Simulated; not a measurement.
# TiHg3Sb2: a trial structure relaxed, part 2 of 4

Aim: relax a trial structure of TiHg3Sb2 and see where it ends.

DFT PBE, scalar-relativistic, plane waves, PAW. Earlier steps stand in the parts before.

### 3 Coarse relaxation

Edit input.yaml of step 2 so:

```diff
@@ -25 +25,6 @@
   eigenvalues: true
+relax:
+  adjacent_minimum: "off"
+  f_tol: 0.04
+  max_steps: 70
+  cell: { stress_tol: 0.4 }
```

Command:

```bash
$ dft run input.yaml --threads 1 --pin off --max-ram 2560MiB --backend cpu --events-out ev --progress --plain --runs-dir out
```

The log of the run:

```text
Warning: RAYON_NUM_THREADS=1 ignored (pool sized by the plan → 1); use --threads N
Engine: dft, aarch64-unknown-linux-gnu
Pseudopotentials: kind: paw
Pseudopotential: Ti, paw, valence charge 12, recommended cutoff 420 eV (normal), Ti.paw
Pseudopotential: Hg, paw, valence charge 20, recommended cutoff 420 eV (normal), Hg.paw
Pseudopotential: Sb, paw, valence charge 15, recommended cutoff 420 eV (normal), Sb.paw
Functional definition: PBE
  parameter kappa = 0.804
  parameter beta = 0.06672455060314922
  exchange = pbe_x(kappa = kappa, mu = beta*pi^2/3)
  correlation = pbe_c(beta = beta)
Crystal: 6 atoms, lattice volume = 149.935 Å³
Basis set: ecut = 420 eV, 2941 PW (Γ), exchange–correlation on 96×96×50 points (8 copies of the dense FFT grid, shifted against one another)
Bands: 62, of which v1, the nominal top of the filled ones, is band 51 counted from 1 (50 counted from 0)
Symmetry: 24 space group operations
Space group: P6/mmm (ITA 191), of the structure as read, at distance tolerance 5.3e-5 Å
k-points: 12 of 54
Non-local potential: Ti, projectors of the file, l = 0: 3, l = 1: 2, l = 2: 3, l = 3: 1
Non-local potential: Hg, projectors of the file, l = 0: 3, l = 1: 2, l = 2: 2, l = 3: 1
Non-local potential: Sb, projectors of the file, l = 0: 2, l = 1: 2, l = 2: 2, l = 3: 2
PAW form: soft (Blöchl's): semilocal exchange-correlation on the pseudo side does not see the compensation charge
PAW one-centre angular grid: Ti, 590 points (default); XC on 64 Gauss nodes
PAW one-centre angular grid: Hg, 590 points (default); XC on 64 Gauss nodes
PAW one-centre angular grid: Sb, 590 points (default); XC on 64 Gauss nodes
Initial density: superposition of atomic densities (neutral atoms: chi_scale 0, normalization atom), corrected by the library's trained network
Initial wavefunctions: pseudopotential atomic-orbital guess
Functional: x = pbe(κ = 0.804, μ = 0.2195149727645171), c = pbe(β = 0.06672455060314922)
SCF iter   1: F=—  HF=-56902.574606 eV  |F-HF|=—  |Δ(HF+E_count)|=         —  Δρ=5.00e-3  dr2=9.09e-2  ethr=1.77e-3  ⟨swp⟩=7.4  Hψ=2949  notcnv=0  defer=1
preconditioner: auto → Kerker (q_TF=auto, 2.559 Å⁻¹)  [metal: Δε(μ)=0.048 eV  Ē_g=8.723 eV  σ=0.100 eV  W_gap=0.26  n_scr=44 (ndim 8)  ℏωp=21.4 eV  f_vac=0.000  D(μ)=9.73/eV (n_scr^D=100)]
SCF iter   2: F=—  HF=-56902.572376 eV  |F-HF|=—  |Δ(HF+E_count)|=   2.23e-3  Δρ=2.51e-3  dr2=2.29e-2  ethr=8.91e-5  ⟨swp⟩=1.1  Hψ=867  notcnv=0  defer=1
SCF iter   3: F=—  HF=-56902.570645 eV  |F-HF|=—  |Δ(HF+E_count)|=   1.73e-3  Δρ=9.41e-4  dr2=2.65e-3  ethr=2.24e-5  ⟨swp⟩=1.3  Hψ=723  notcnv=0  defer=1
SCF iter   4: F=—  HF=-56902.570420 eV  |F-HF|=—  |Δ(HF+E_count)|=   2.25e-4  Δρ=3.03e-4  dr2=1.53e-4  ethr=2.60e-6  ⟨swp⟩=1.9  Hψ=872  notcnv=0  defer=1
SCF iter   5: F=—  HF=-56902.570396 eV  |F-HF|=—  |Δ(HF+E_count)|=   2.44e-5  Δρ=1.16e-4  dr2=2.40e-5  ethr=1.50e-7  ⟨swp⟩=1.9  Hψ=883  notcnv=0  defer=1
SCF iter   6: F=—  HF=-56902.570462 eV  |F-HF|=—  |Δ(HF+E_count)|=   6.56e-5  Δρ=3.09e-5  dr2=2.86e-6  ethr=2.35e-8  ⟨swp⟩=2.0  Hψ=913  notcnv=0  defer=1
SCF iter   7: F=—  HF=-56902.570461 eV  |F-HF|=—  |Δ(HF+E_count)|=   1.64e-7  Δρ=1.03e-5  dr2=2.30e-7  ethr=2.81e-9  ⟨swp⟩=2.0  Hψ=1016  notcnv=0  defer=1
SCF iter   8: F=-56902.570461 eV  HF=-56902.570461 eV  |F-HF|=3.32e-8  |Δ(HF+E_count)|=   2.23e-8  Δρ=4.59e-6  dr2=5.64e-8  ethr=9.80e-11  ⟨swp⟩=9.1  Hψ=2784  notcnv=0
SCF 1 converged in 8 iterations: F = -56902.570461 eV  dr2 = 5.64e-8
relax step   1: F+E_penalty+E_count = -56902.57046136 eV  Δ(F+E_penalty+E_count) = +0.000e0 eV  max|allowed force component| = 7.710e-17 eV/Å  Δτ_max = 0.0000 Å  P = +15.775 GPa  Ω = 149.935 Å³  (8 SCF iters, dr2 threshold 1.00e-7 eV, accepted)
Crystal: 6 atoms, lattice volume = 163.894 Å³
Basis set: ecut = 420 eV, 3247 PW (Γ), exchange–correlation on 96×96×50 points (8 copies of the dense FFT grid, shifted against one another)
Initial density: handed on by an earlier stage of this run
Initial wavefunctions: those handed on with the density
iter 1 solved again at ethr=1.82e-3 eV; its pass at ethr=3.10e-3 eV (dr2=1.86e0 eV) is discarded
SCF iter   1: F=—  HF=-56903.830583 eV  |F-HF|=—  |Δ(HF+E_count)|=         —  Δρ=1.89e-2  dr2=1.86e0  ethr=1.82e-3  ⟨swp⟩=1.0  Hψ=3764  notcnv=0
preconditioner: auto → Kerker (q_TF=auto, 2.521 Å⁻¹)  [metal: Δε(μ)=0.045 eV  Ē_g=8.473 eV  σ=0.100 eV  W_gap=0.24  n_scr=44 (ndim 8)  ℏωp=20.5 eV  f_vac=0.000  D(μ)=6.85/eV (n_scr^D=56)]
SCF iter   2: F=—  HF=-56903.734973 eV  |F-HF|=—  |Δ(HF+E_count)|=   9.56e-2  Δρ=9.55e-3  dr2=5.74e-1  ethr=1.82e-3  ⟨swp⟩=2.0  Hψ=782  notcnv=0
SCF iter   3: F=—  HF=-56903.698904 eV  |F-HF|=—  |Δ(HF+E_count)|=   3.61e-2  Δρ=3.70e-3  dr2=3.52e-2  ethr=5.63e-4  ⟨swp⟩=1.1  Hψ=845  notcnv=0  defer=3
SCF iter   4: F=—  HF=-56903.697248 eV  |F-HF|=—  |Δ(HF+E_count)|=   1.66e-3  Δρ=1.42e-3  dr2=8.25e-3  ethr=3.45e-5  ⟨swp⟩=1.8  Hψ=761  notcnv=0  defer=3
SCF iter   5: F=—  HF=-56903.696730 eV  |F-HF|=—  |Δ(HF+E_count)|=   5.18e-4  Δρ=8.06e-4  dr2=2.85e-3  ethr=8.09e-6  ⟨swp⟩=1.1  Hψ=720  notcnv=0  defer=3
SCF iter   6: F=—  HF=-56903.696426 eV  |F-HF|=—  |Δ(HF+E_count)|=   3.04e-4  Δρ=2.08e-4  dr2=3.11e-4  ethr=2.79e-6  ⟨swp⟩=1.1  Hψ=720  notcnv=0  defer=3
SCF iter   7: F=—  HF=-56903.696489 eV  |F-HF|=—  |Δ(HF+E_count)|=   6.33e-5  Δρ=1.12e-4  dr2=4.25e-5  ethr=3.05e-7  ⟨swp⟩=1.8  Hψ=735  notcnv=0  defer=3
SCF iter   8: F=—  HF=-56903.696487 eV  |F-HF|=—  |Δ(HF+E_count)|=   1.48e-6  Δρ=2.61e-5  dr2=2.50e-6  ethr=4.17e-8  ⟨swp⟩=1.7  Hψ=737  notcnv=0  defer=3
SCF iter   9: F=-56903.696487 eV  HF=-56903.696487 eV  |F-HF|=2.17e-8  |Δ(HF+E_count)|=   1.09e-7  Δρ=4.96e-6  dr2=7.20e-8  ethr=5.88e-10  ⟨swp⟩=9.2  Hψ=3026  notcnv=0
SCF 2 converged in 9 iterations: F = -56903.696487 eV  dr2 = 7.20e-8
relax step   2: F+E_penalty+E_count = -56903.69648720 eV  Δ(F+E_penalty+E_count) = -1.126e0 eV  max|allowed force component| = 4.472e-17 eV/Å  Δτ_max = 0.0000 Å  P = +6.841 GPa  Ω = 163.894 Å³  energy of the carried Pulay correction = -4.369e-3 eV  (9 SCF iters, dr2 threshold 6.00e-7 eV, accepted)
Crystal: 6 atoms, lattice volume = 172.771 Å³
Basis set: ecut = 420 eV, 3391 PW (Γ), exchange–correlation on 96×96×50 points (8 copies of the dense FFT grid, shifted against one another)
iter 1 solved again at ethr=4.39e-4 eV; its pass at ethr=3.10e-3 eV (dr2=4.48e-1 eV) is discarded
SCF iter   1: F=—  HF=-56904.175443 eV  |F-HF|=—  |Δ(HF+E_count)|=         —  Δρ=9.26e-3  dr2=4.45e-1  ethr=4.39e-4  ⟨swp⟩=1.0  Hψ=3300  notcnv=0
preconditioner: auto → Kerker (q_TF=auto, 2.499 Å⁻¹)  [metal: Δε(μ)=0.064 eV  Ē_g=8.056 eV  σ=0.100 eV  W_gap=0.33  n_scr=44 (ndim 8)  ℏωp=20.0 eV  f_vac=0.000  D(μ)=7.74/eV (n_scr^D=68)]
SCF iter   2: F=—  HF=-56904.153054 eV  |F-HF|=—  |Δ(HF+E_count)|=   2.24e-2  Δρ=4.85e-3  dr2=1.43e-1  ethr=4.36e-4  ⟨swp⟩=1.0  Hψ=744  notcnv=0
SCF iter   3: F=—  HF=-56904.142351 eV  |F-HF|=—  |Δ(HF+E_count)|=   1.07e-2  Δρ=8.30e-4  dr2=2.68e-3  ethr=1.40e-4  ⟨swp⟩=1.1  Hψ=745  notcnv=0
SCF iter   4: F=—  HF=-56904.142185 eV  |F-HF|=—  |Δ(HF+E_count)|=   1.66e-4  Δρ=8.25e-4  dr2=6.87e-4  ethr=2.63e-6  ⟨swp⟩=2.8  Hψ=1354  notcnv=0
SCF iter   5: F=—  HF=-56904.141998 eV  |F-HF|=—  |Δ(HF+E_count)|=   1.87e-4  Δρ=2.57e-4  dr2=1.83e-4  ethr=6.74e-7  ⟨swp⟩=2.0  Hψ=1154  notcnv=0
SCF iter   6: F=—  HF=-56904.141934 eV  |F-HF|=—  |Δ(HF+E_count)|=   6.46e-5  Δρ=8.22e-5  dr2=2.22e-5  ethr=1.80e-7  ⟨swp⟩=2.0  Hψ=743  notcnv=0
SCF iter   7: F=—  HF=-56904.141933 eV  |F-HF|=—  |Δ(HF+E_count)|=   1.03e-7  Δρ=2.79e-5  dr2=2.44e-6  ethr=2.18e-8  ⟨swp⟩=2.0  Hψ=1155  notcnv=0
SCF iter   8: F=-56904.141934 eV  HF=-56904.141934 eV  |F-HF|=8.05e-8  |Δ(HF+E_count)|=   1.41e-7  Δρ=9.69e-6  dr2=2.75e-7  ethr=5.88e-10  ⟨swp⟩=8.0  Hψ=2930  notcnv=0
SCF 3 converged in 8 iterations: F = -56904.141934 eV  dr2 = 2.75e-7
relax step   3: F+E_penalty+E_count = -56904.14193352 eV  Δ(F+E_penalty+E_count) = -4.454e-1 eV  max|allowed force component| = 5.397e-17 eV/Å  Δτ_max = 0.0000 Å  P = +2.557 GPa  Ω = 172.771 Å³  energy of the carried Pulay correction = -7.003e-3 eV  (8 SCF iters, dr2 threshold 6.00e-7 eV, accepted)
[... from here on, the SCF cycles and remarks between the steps are left out ...]
relax step   4: F+E_penalty+E_count = -56904.32220786 eV  Δ(F+E_penalty+E_count) = -1.803e-1 eV  max|allowed force component| = 6.322e-17 eV/Å  Δτ_max = 0.0000 Å  P = +0.170 GPa  Ω = 176.908 Å³  energy of the carried Pulay correction = -8.254e-3 eV  (7 SCF iters, dr2 threshold 6.00e-7 eV, accepted)
relax step   5: F+E_penalty+E_count = -56904.41782762 eV  Δ(F+E_penalty+E_count) = -9.562e-2 eV  max|allowed force component| = 8.095e-17 eV/Å  Δτ_max = 0.0000 Å  P = -1.023 GPa  Ω = 175.355 Å³  energy of the carried Pulay correction = -7.955e-3 eV  (7 SCF iters, dr2 threshold 6.00e-7 eV, accepted)
relax step   6: F+E_penalty+E_count = -56904.62617506 eV  Δ(F+E_penalty+E_count) = -2.083e-1 eV  max|allowed force component| = 6.168e-17 eV/Å  Δτ_max = 0.0000 Å  P = -1.634 GPa  Ω = 167.634 Å³  energy of the carried Pulay correction = -5.939e-3 eV  (8 SCF iters, dr2 threshold 6.00e-7 eV, accepted)
relax step   7: F+E_penalty+E_count = -56904.88047366 eV  Δ(F+E_penalty+E_count) = -2.543e-1 eV  max|allowed force component| = 7.401e-17 eV/Å  Δτ_max = 0.0000 Å  P = -2.090 GPa  Ω = 157.873 Å³  energy of the carried Pulay correction = -3.202e-3 eV  (8 SCF iters, dr2 threshold 6.00e-7 eV, accepted)
relax step   8: F+E_penalty+E_count = -56904.94614566 eV  Δ(F+E_penalty+E_count) = -6.567e-2 eV  max|allowed force component| = 4.086e-17 eV/Å  Δτ_max = 0.0000 Å  P = +0.375 GPa  Ω = 144.766 Å³  energy of the carried Pulay correction = +8.680e-4 eV  (8 SCF iters, dr2 threshold 6.00e-7 eV, accepted)
relax step   9: F+E_penalty+E_count = -56904.94828480 eV  Δ(F+E_penalty+E_count) = -2.139e-3 eV  max|allowed force component| = 1.696e-17 eV/Å  Δτ_max = 0.0000 Å  P = +2.532 GPa  Ω = 146.254 Å³  energy of the carried Pulay correction = +4.643e-4 eV  (7 SCF iters, dr2 threshold 6.00e-7 eV, accepted)
relax step  10: F+E_penalty+E_count = -56904.97676024 eV  Δ(F+E_penalty+E_count) = -2.848e-2 eV  max|allowed force component| = 3.624e-17 eV/Å  Δτ_max = 0.0000 Å  P = -0.927 GPa  Ω = 150.445 Å³  energy of the carried Pulay correction = -9.390e-4 eV  (7 SCF iters, dr2 threshold 6.00e-7 eV, accepted)
relax step  11: F+E_penalty+E_count = -56904.98309607 eV  Δ(F+E_penalty+E_count) = -6.336e-3 eV  max|allowed force component| = 3.238e-17 eV/Å  Δτ_max = 0.0000 Å  P = +0.046 GPa  Ω = 148.212 Å³  energy of the carried Pulay correction = -2.218e-4 eV  (6 SCF iters, dr2 threshold 6.00e-7 eV, accepted)
relax step  12: F+E_penalty+E_count = -56905.53533286 eV  Δ(F+E_penalty+E_count) = -5.522e-1 eV  max|allowed force component| = 1.619e-17 eV/Å  Δτ_max = 0.0000 Å  P = +4.801 GPa  Ω = 148.212 Å³  stress off target by 1.32e1 GPa  SCF on the basis re-selected at this cell (its energy is not comparable with the rows above)  (8 SCF iters)
relax step  13: F+E_penalty+E_count = -56905.90326210 eV  Δ(F+E_penalty+E_count) = -3.679e-1 eV  max|allowed force component| = 1.349e-17 eV/Å  Δτ_max = 0.0000 Å  P = +3.512 GPa  Ω = 148.923 Å³  energy of the carried Pulay correction = -1.739e-4 eV  (7 SCF iters, dr2 threshold 6.00e-7 eV, accepted)
relax step  14: F+E_penalty+E_count = -56906.13275581 eV  Δ(F+E_penalty+E_count) = -2.295e-1 eV  max|allowed force component| = 1.118e-17 eV/Å  Δτ_max = 0.0000 Å  P = +1.714 GPa  Ω = 151.937 Å³  energy of the carried Pulay correction = -9.161e-4 eV  (7 SCF iters, dr2 threshold 6.00e-7 eV, accepted)
relax step  15: F+E_penalty+E_count = -56906.22073279 eV  Δ(F+E_penalty+E_count) = -8.798e-2 eV  max|allowed force component| = 9.637e-19 eV/Å  Δτ_max = 0.0000 Å  P = +0.618 GPa  Ω = 154.143 Å³  energy of the carried Pulay correction = -1.448e-3 eV  (7 SCF iters, dr2 threshold 6.00e-7 eV, accepted)
relax step  16: F+E_penalty+E_count = -56906.22534121 eV  Δ(F+E_penalty+E_count) = -4.608e-3 eV  max|allowed force component| = 6.264e-18 eV/Å  Δτ_max = 0.0000 Å  P = -0.062 GPa  Ω = 155.934 Å³  energy of the carried Pulay correction = -1.877e-3 eV  (7 SCF iters, dr2 threshold 6.00e-7 eV, accepted)
Basis set: ecut = 420 eV, 3079 PW (Γ), exchange–correlation on 80×80×80 points (8 copies of the dense FFT grid, shifted against one another)
iter 1 solved again at ethr=6.59e-7 eV; its pass at ethr=3.10e-3 eV (dr2=6.72e-4 eV) is discarded
SCF iter   1: F=—  HF=-56906.229554 eV  |F-HF|=—  |Δ(HF+E_count)|=         —  Δρ=5.96e-4  dr2=2.18e-5  ethr=6.59e-7  ⟨swp⟩=3.3  Hψ=4384  notcnv=0
preconditioner: auto → LDOS  [metal: Δε(μ)=0.155 eV  Ē_g=8.203 eV  σ=0.100 eV  W_gap=0.49  n_scr=46 (ndim 8)  ℏωp=21.0 eV  f_vac=0.023  D(μ)=3.76/eV (n_scr^D=20)  β→1.0]
SCF iter   2: F=—  HF=-56906.232356 eV  |F-HF|=—  |Δ(HF+E_count)|=   2.80e-3  Δρ=2.24e-4  dr2=1.49e-4  ethr=2.14e-8  ⟨swp⟩=2.0  Hψ=1283  notcnv=0
SCF iter   3: F=—  HF=-56906.232347 eV  |F-HF|=—  |Δ(HF+E_count)|=   8.68e-6  Δρ=7.25e-5  dr2=1.37e-5  ethr=2.14e-8  ⟨swp⟩=2.0  Hψ=1208  notcnv=0
SCF iter   4: F=—  HF=-56906.232355 eV  |F-HF|=—  |Δ(HF+E_count)|=   7.26e-6  Δρ=1.67e-5  dr2=7.78e-7  ethr=1.34e-8  ⟨swp⟩=1.3  Hψ=751  notcnv=0
SCF iter   5: F=—  HF=-56906.232346 eV  |F-HF|=—  |Δ(HF+E_count)|=   8.48e-6  Δρ=1.04e-5  dr2=3.15e-7  ethr=7.63e-10  ⟨swp⟩=2.0  Hψ=1030  notcnv=0
SCF iter   6: F=—  HF=-56906.232346 eV  |F-HF|=—  |Δ(HF+E_count)|=   1.56e-8  Δρ=3.65e-6  dr2=3.74e-8  ethr=3.09e-10  ⟨swp⟩=1.0  Hψ=744  notcnv=0
SCF iter   7: F=-56906.232346 eV  HF=-56906.232346 eV  |F-HF|=0.00e0  |Δ(HF+E_count)|=  9.75e-10  Δρ=2.73e-7  dr2=1.68e-10  ethr=3.76e-12  ⟨swp⟩=3.0  Hψ=2431  notcnv=0
SCF 17 converged in 7 iterations: F = -56906.232346 eV  dr2 = 1.68e-10
relax step  17: F+E_penalty+E_count = -56906.23234608 eV  Δ(F+E_penalty+E_count) = -7.005e-3 eV  max|allowed force component| = 5.011e-18 eV/Å  Δτ_max = 0.0000 Å  P = +0.040 GPa  Ω = 155.934 Å³  stress off target by 3.54e-1 GPa  SCF on the basis re-selected at this cell (its energy is not comparable with the rows above)  (7 SCF iters)
basis re-selected at this cell: Δ(F+E_penalty+E_count) = -7.005e-3 eV, ΔP = +0.102 GPa vs the last step (what re-selecting the basis moved, of the pressure what is left beyond the Pulay correction that the steps carried, after the strain that the cell walked since its last selection, with what the two solves' SCF thresholds leave and, on support functions, any second-order correction that the steps lacked; it is no measure of the basis error at this ecutwfc). The dense FFT grid was sized anew with the basis: this SCF ran on 40×40×40 points, the steps before it on 40×40×36, so part of this shift can come from that change (see relax.cell in the input reference). This SCF's stress stands 3.54e-1 GPa from its target on what of the cell is left free (relax.cell.stress_tol is 4.00e-1 GPa) and its largest allowed force component is 5.01e-18 eV/Å (relax.f_tol is 4.00e-2 eV/Å): within both
SCF converged after 7 iterations
Free energy (F): -56906.232346 eV
Harris-Foulkes:  -56906.232346 eV  (|F-HF|=0.00e0)
Internal energy: -56906.213542 eV  (E = F + TS)
E sigma→0 (E₀):  -56906.222944 eV
Entropy (-TS):   -0.018805 eV (-3.134 meV/atom)
Fermi energy:    12.068247 eV
--- Per-component energies (eV) ---
  E_band       = -1795.534182
  E_kinetic    = 2493.005215
  E_local      = -13229.212332  (includes V_loc(G=0)·N_el)
  E_nonlocal   = 949.898969
  E_hartree    = 5785.929914
  E_xc         = -1034.539909
  E_vxc        = -1099.943993  (∫ρ·V_xc dr)
  E_paw        = -40029.955213  (= ΣΔE_a)
  E_vpaw       = -2481.144747  (= ΣTr[D̂ρ^β])
  E_aug_tail   = 0.002914  (compensation charges beyond the density's cutoff)
  E_ewald      = -11841.343101
  E_smearing   = -0.018805  (= −TS)
  E_closure    = -0.000000  (closes the sum)
  Σ components = -56906.232346   (vs F -56906.232346, Δ=0.00e0)
--- Forces (eV/Å), atoms counted from 1 ---
  atom   1  Ti     0.00000000    -0.00000000     0.00000000
  atom   2  Hg    -0.00000000     0.00000000    -0.00000000
  atom   3  Hg     0.00000000     0.00000000    -0.00000000
  atom   4  Hg    -0.00000000     0.00000000     0.00000000
  atom   5  Sb     0.00000000    -0.00000000     0.00000000
  atom   6  Sb    -0.00000000     0.00000000    -0.00000000
  max |Σ_I F_I| component: 1.16e-18 eV/Å
--- Stress (GPa, compression-positive) ---
       -0.116727       0.000000       0.000000
       -0.000000      -0.116727      -0.000000
        0.000000      -0.000000       0.353592
  P = ⅓ Tr σ = 0.0400 GPa (0.400 kbar)
--- Band table (eV; the first three rows and the last of 12) ---
  k-point 0: bands = ["-103.1103", "-103.1062", "-103.1062", "-51.6697", "-51.5856", "-51.5856", "-51.5486", "-51.5381", "-51.5381", "-51.5139", "-51.5139", "-51.4897", "-45.6745", "-22.2252", "-21.7621", "-21.7621", "-16.8847", "-16.8507", "-16.8380", "-16.8380", "-16.8209", "-16.8209", "-16.7439", "-16.7439", "-16.7141", "-16.7141", "0.7984", "2.8885", "3.6714", "3.7283", "3.7283", "4.4600", "4.4968", "4.6553", "4.6553", "5.0447", "5.0447", "5.5594", "5.6216", "5.6216", "5.6690", "5.6690", "6.6313", "7.3843", "8.1514", "9.0299", "9.0299", "10.8108", "10.8108", "12.2495", "12.4309", "12.4309", "12.4651", "12.9230", "12.9230", "13.4513", "13.5673", "14.3927", "14.3927", "15.1472", "15.1472", "15.4575"]
  k-point 1: bands = ["-103.1103", "-103.1062", "-103.1062", "-51.6697", "-51.5856", "-51.5856", "-51.5485", "-51.5381", "-51.5381", "-51.5139", "-51.5139", "-51.4897", "-45.6745", "-22.2253", "-21.7621", "-21.7621", "-16.8845", "-16.8508", "-16.8382", "-16.8382", "-16.8209", "-16.8209", "-16.7439", "-16.7439", "-16.7141", "-16.7141", "0.9257", "2.8362", "3.3881", "3.7302", "3.7302", "4.4967", "4.6420", "4.6420", "4.9191", "5.1064", "5.1064", "5.5586", "5.6199", "5.6199", "5.6740", "5.6740", "6.1161", "6.6313", "8.9552", "8.9552", "9.7602", "10.9548", "10.9548", "11.1414", "12.3837", "12.3837", "12.5333", "12.6157", "12.6157", "13.5870", "13.8118", "13.8118", "14.6122", "14.8878", "14.8878", "16.5372"]
  k-point 2: bands = ["-103.1103", "-103.1062", "-103.1062", "-51.6697", "-51.5856", "-51.5856", "-51.5485", "-51.5381", "-51.5381", "-51.5139", "-51.5139", "-51.4897", "-45.6745", "-22.2253", "-21.7621", "-21.7621", "-16.8841", "-16.8510", "-16.8385", "-16.8385", "-16.8207", "-16.8207", "-16.7439", "-16.7439", "-16.7142", "-16.7142", "1.2614", "2.6501", "3.0835", "3.7338", "3.7338", "4.4798", "4.6157", "4.6157", "5.0604", "5.2375", "5.2375", "5.5570", "5.6165", "5.6165", "5.6687", "5.6896", "5.6896", "6.6313", "8.7773", "8.7773", "9.8535", "11.3285", "11.3285", "11.6640", "12.0374", "12.0374", "12.2249", "12.2249", "12.9001", "13.5863", "13.5863", "13.6719", "14.3906", "14.3906", "15.8926", "15.9967"]
  k-point 11: bands = ["-103.1082", "-103.1082", "-103.1062", "-51.6221", "-51.6221", "-51.5705", "-51.5433", "-51.5433", "-51.5381", "-51.5292", "-51.5076", "-51.5076", "-45.6745", "-22.2253", "-21.7620", "-21.7620", "-16.8697", "-16.8697", "-16.8404", "-16.8297", "-16.8297", "-16.8189", "-16.7627", "-16.7267", "-16.7267", "-16.6956", "2.4213", "2.4213", "3.9216", "3.9216", "4.1213", "4.6946", "4.7391", "4.7391", "4.8615", "4.8615", "5.1147", "5.1147", "5.1901", "5.3655", "5.3694", "5.3694", "5.6237", "6.1420", "6.1420", "7.9145", "8.8481", "11.1117", "11.1117", "12.4103", "12.4899", "12.4899", "13.1646", "13.1646", "14.1029", "14.1029", "14.1717", "14.8671", "15.1736", "16.6698", "16.6698", "17.1716"]
--- Relaxed structure (15 steps of the walk, 15 accepted, 2 SCFs on fresh bases) ---
  F+E_penalty+E_count = -56906.23234608 eV   max|allowed force component| = 5.011e-18 eV/Å   (the final SCF, on the basis selected at the relaxed cell)
  cell:  # Å, volume = 155.9343 Å³
    - [5.735338635380938, -2.4305835460833945e-9, 0.0]
    - [-2.8676693155855215, 4.966948958761559, 0.0]
    - [0.0, 0.0, 5.473850666108088]
  atoms:
    - { symbol: Ti, position: [-5.334106281235051e-35, -1.894040306226772e-35, 0.0] }
    - { symbol: Hg, position: [0.49999999999999994, 0.0, 0.5] }
    - { symbol: Hg, position: [0.5, 0.5, 0.5] }
    - { symbol: Hg, position: [0.0, 0.49999999999999994, 0.5] }
    - { symbol: Sb, position: [0.33333333333333326, 0.6666666666666665, 0.0] }
    - { symbol: Sb, position: [0.6666666666666665, 0.3333333333333333, 0.0] }
```

Run time: 3.6 min. Hardware: 1 thread of Arm Neoverse N1, shared host; peak memory 0.48 GiB.

Relaxation path:

| step | energy from step 1 (eV/cell) | largest force component (eV/Å) | pressure (GPa) | volume (Å³) |
| --- | --- | --- | --- | --- |
| 1 | 0.0000 | 0.0000 | 15.77 | 149.94 |
| 2 | -1.1260 | 0.0000 | 6.84 | 163.89 |
| 3 | -1.5715 | 0.0000 | 2.56 | 172.77 |
| 4 | -1.7517 | 0.0000 | 0.17 | 176.91 |
| 5 | -1.8474 | 0.0000 | -1.02 | 175.35 |
| 6 | -2.0557 | 0.0000 | -1.63 | 167.63 |
| 7 | -2.3100 | 0.0000 | -2.09 | 157.87 |
| 8 | -2.3757 | 0.0000 | 0.37 | 144.77 |
| 9 | -2.3778 | 0.0000 | 2.53 | 146.25 |
| 10 | -2.4063 | 0.0000 | -0.93 | 150.44 |
| 11 | -2.4126 | 0.0000 | 0.05 | 148.21 |
| 12 | -2.9649 | 0.0000 | 4.80 | 148.21 |
| 13 | -3.3328 | 0.0000 | 3.51 | 148.92 |
| 14 | -3.5623 | 0.0000 | 1.71 | 151.94 |
| 15 | -3.6503 | 0.0000 | 0.62 | 154.14 |
| 16 | -3.6549 | 0.0000 | -0.06 | 155.93 |
| 17 | -3.6619 | 0.0000 | 0.04 | 155.93 |

Step 1 is the start. Steps 12, 17 each repeat the geometry before them on a plane-wave basis chosen anew, so the energy can jump there without any move.

|  | before | after | change |
| --- | --- | --- | --- |
| a (Å) | 6.812 | 5.735 | -15.8 % |
| b (Å) | 6.812 | 5.735 | -15.8 % |
| c (Å) | 3.731 | 5.474 | +46.7 % |
| volume (Å³/atom) | 24.99 | 25.99 | +4.0 % |
| shortest distance (Å) | 2.711 | 2.868 | +5.8 % |
| space group (0.01 Å) | P6/mmm | P6/mmm | same |

The run keeps the 24 symmetry operations of the start, so it could not have lowered the symmetry.

(Continued in part 3 of 4.)
